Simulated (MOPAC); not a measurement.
**PM7 run of CH7GaN2 (SMILES [CH3][Ga]([NH2])[NH2])**

What is the vertical ionisation energy of CH7GaN2 at PM7? 

The calculation is run with MOPAC 23.2.5.

2 further runs of the same task are left out: 2 set aside as unsound or not needed.

### 1 The system as given

The species is CH7GaN2 (11 atoms), meant as a singlet with charge 0. As SMILES, `[CH3][Ga]([NH2])[NH2]`. The shape was relaxed beforehand at PM7.

Bond lengths: C1–Ga2 1.955 Å, Ga2–N3 1.838 Å, Ga2–N4 1.838 Å, C1–H5 1.090 Å, C1–H6 1.091 Å, C1–H7 1.091 Å, N3–H8 0.990 Å, N3–H9 0.989 Å, N4–H10 0.989 Å, N4–H11 0.990 Å. Some angles: C1–Ga2–N3 124.1°, C1–Ga2–N4 124.1°, N3–Ga2–N4 111.8°, Ga2–C1–H5 110.6°, Ga2–C1–H6 110.3°, Ga2–C1–H7 110.3°, Ga2–N3–H8 120.9°, Ga2–N3–H9 121.4°, Ga2–N4–H10 121.4°, Ga2–N4–H11 120.9°.

### 2 The harmonic vibrations at PM7

Input file ch7gan2.mop:

```
PM7 FORCE THERMO(298,398,100) AUX(PRECISION=6) T=10M THREADS=1
CH7GaN2

C -0.620578 1 1.688509 1 0.053192 1
Ga 0.055910 1 -0.145258 1 -0.005190 1
N 0.070952 1 -1.283661 1 1.438261 1
N 0.752548 1 -0.940688 1 -1.508751 1
H -0.763964 1 2.077392 1 -0.955206 1
H 0.085925 1 2.335382 1 0.574958 1
H -1.575238 1 1.723077 1 0.579883 1
H 0.583042 1 -2.130096 1 1.412387 1
H -0.028205 1 -0.944683 1 2.362100 1
H 0.591017 1 -0.568170 1 -2.410496 1
H 0.913771 1 -1.916547 1 -1.539511 1
```

Run with:

```
$ mopac ch7gan2.mop
```

ch7gan2.out:

```text
MOPAC v23.2.5
PM7 CALCULATION RESULTS
[...]
           Empirical Formula: C H7 N2 Ga  =    11 atoms
      MOLECULAR POINT GROUP   :   C1
[...]
 DIPOLE           X         Y         Z       TOTAL
 POINT-CHG.    -1.609     0.009    -0.006     1.609
 HYBRID         1.079     0.001    -0.009     1.079
 SUM           -0.530     0.009    -0.014     0.531
          GRADIENT NORM =   0.03533
[...]
          ZERO POINT ENERGY      48.853 KCAL/MOL
[...]
 FREQUENCY            46.22         C  1 -- H  6         +33.4% (999.0%)      0.0%
[...]
 FREQUENCY           151.96         C  1 -- Ga 2         +21.1% (369.3%)      0.0%
[...]
 FREQUENCY          2819.44         N  3 -- H  8         +33.6% ( 59.4%)     98.0%
[...]
 FREQUENCY          2821.22         N  4 -- H 10         +31.6% ( 57.6%)     97.7%
[...]
 FREQUENCY          2865.14         N  3 -- H  9         +30.6% ( 54.3%)     98.6%
[...]
 FREQUENCY          2868.74         N  4 -- H 11         +28.8% ( 52.6%)     98.2%
[...]
   TEMP. (K)   PARTITION FUNCTION   H.O.F.    ENTHALPY  HEAT CAPACITY ENTROPY
                                   KCAL/MOL   CAL/MOLE    CAL/K/MOL  CAL/K/MOL
 298.00  VIB.     0.9359D+02                  3048.4221    19.1523    19.2494
         ROT.     0.9623D+05                   888.2803     2.9808    25.7830
         INT.     0.9006D+07                  3936.7024    22.1331    45.0324
         TRA.     0.1221D+28                  1480.4672     4.9680    40.1790
         TOT.                       -2.348    5417.1696    27.1011    85.2114
 298.00  VIB.     0.9359D+02                  3048.4221    19.1523    19.2494
         ROT.     0.9623D+05                   888.2803     2.9808    25.7830
[...]
           FORCE CONSTANT IN CARTESIAN COORDINATES (Millidynes/A)
    ATOM   CHEMICAL       X               Y               Z
   NUMBER   SYMBOL  FORCE CONSTANT  FORCE CONSTANT  FORCE CONSTANT
      1       C        5.564560        5.902761        5.810387
      2      Ga        6.776578        5.778404        0.843961
      3       N        6.504931        6.543382        0.677884
      4       N        6.502297        6.545893        0.666479
      5       H        1.033236        3.442574        0.754316
      6       H        1.010971        0.777861        3.420033
      7       H        1.014118        2.084910        2.116576
      8       H        4.407578        0.932026        0.225336
      9       H        1.488286        3.737700        0.318532
     10       H        1.487149        3.745247        0.315838
[...]
 * JOB ENDED NORMALLY *
[...]
```

Run time: 0.16 s. Hardware: 1 thread of Arm Neoverse V2, shared host.

### 3 The doublet cation: a single-point energy at PM7

Input file run.mop:

```
PM7 CHARGE=1 1SCF UHF DISP DOUBLET AUX(PRECISION=6) T=10M THREADS=1
CH7GaN2 charge 1

C -0.620578 1 1.688509 1 0.053192 1
Ga 0.055910 1 -0.145258 1 -0.005190 1
N 0.070952 1 -1.283661 1 1.438261 1
N 0.752548 1 -0.940688 1 -1.508751 1
H -0.763964 1 2.077392 1 -0.955206 1
H 0.085925 1 2.335382 1 0.574958 1
H -1.575238 1 1.723077 1 0.579883 1
H 0.583042 1 -2.130096 1 1.412387 1
H -0.028205 1 -0.944683 1 2.362100 1
H 0.591017 1 -0.568170 1 -2.410496 1
H 0.913771 1 -1.916547 1 -1.539511 1
```

Run with:

```
$ mopac run.mop
```

run.out (excerpt; [...] marks lines left out):

```text
MOPAC v23.2.5
PM7 CALCULATION RESULTS
[...]
           Empirical Formula: C H7 N2 Ga  =    11 atoms
      MOLECULAR POINT GROUP   :   C1
[...]
     SCF FIELD WAS ACHIEVED
[...]
                              SUM =        197.12859 KCAL/MOL = FINAL HEAT OF FORMATION
          TOTAL ENERGY            =       -641.10766 EV
          ELECTRONIC ENERGY       =      -1981.15585 EV
          CORE-CORE REPULSION     =       1340.04819 EV
          COSMO AREA              =        119.34 SQUARE ANGSTROMS
          COSMO VOLUME            =        102.47 CUBIC ANGSTROMS
          IONIZATION POTENTIAL    =         14.125496 EV
          ALPHA SOMO LUMO (EV)    =        -14.842 -4.369
          BETA  SOMO LUMO (EV)    =        -14.125 -8.185
          NO. OF ALPHA ELECTRONS  =         12
          NO. OF BETA  ELECTRONS  =         11
          MOLECULAR WEIGHT        =        116.8147         POINT GROUP:  C1
[...]
                             CARTESIAN COORDINATES
   1    C       -0.620578000     1.688509000     0.053192000
[...]
              NET ATOMIC CHARGES AND DIPOLE CONTRIBUTIONS
  ATOM NO.   TYPE          CHARGE      No. of ELECS.   s-Pop       p-Pop
    1          C          -0.535382        4.5354     1.04494     3.49044
    2         Ga           0.709668        2.2903     1.07749     1.21284
    3          N          -0.729251        5.7293     1.57167     4.15758
    4          N          -0.193138        5.1931     1.57883     3.61431
    5          H           0.180128        0.8199     0.81987
    6          H           0.193999        0.8060     0.80600
    7          H           0.196960        0.8030     0.80304
    8          H           0.282520        0.7175     0.71748
    9          H           0.311631        0.6884     0.68837
   10          H           0.295800        0.7042     0.70420
   11          H           0.287064        0.7129     0.71294
 DIPOLE           X         Y         Z       TOTAL
 POINT-CHG.     1.297    -0.779    -3.602     3.907
 HYBRID         0.797    -1.517    -0.271     1.735
 SUM            2.094    -2.296    -3.873     4.965
[...]
                    (S**2)  =    0.767624
[...]
 * JOB ENDED NORMALLY *
[...]
```

Wall time 0.04 s (1 thread of Arm Neoverse V2, shared host).

### 4 Results

Level: PM7.

| quantity | value |
| --- | --- |
| run 2, PM7: heat of formation | -2.3 kcal/mol |
| run 2, PM7: lowest harmonic wavenumber | 46 cm⁻¹ |
| run 2, PM7: highest harmonic wavenumber | 2869 cm⁻¹ |
| run 2, PM7: zero-point energy | 204.4 kJ/mol |
| doublet cation: total energy | -23.56027 Eh |
| doublet cation: HOMO energy (over α and β) | -14.12 eV |
| doublet cation: LUMO energy (over α and β) | -8.19 eV |
| doublet cation: dispersion energy | -2.72 kJ/mol |
| doublet cation: heat of formation | 197.1 kcal/mol |
| doublet cation: ⟨S²⟩ | 0.768 |
| vertical ionisation energy (to the doublet cation) | 8.650 eV |

**Reading.** The vertical ionisation energy comes to 8.65 eV (199 kcal/mol). All 27 modes (run 2, PM7) are real, so the shape is a minimum at this level.
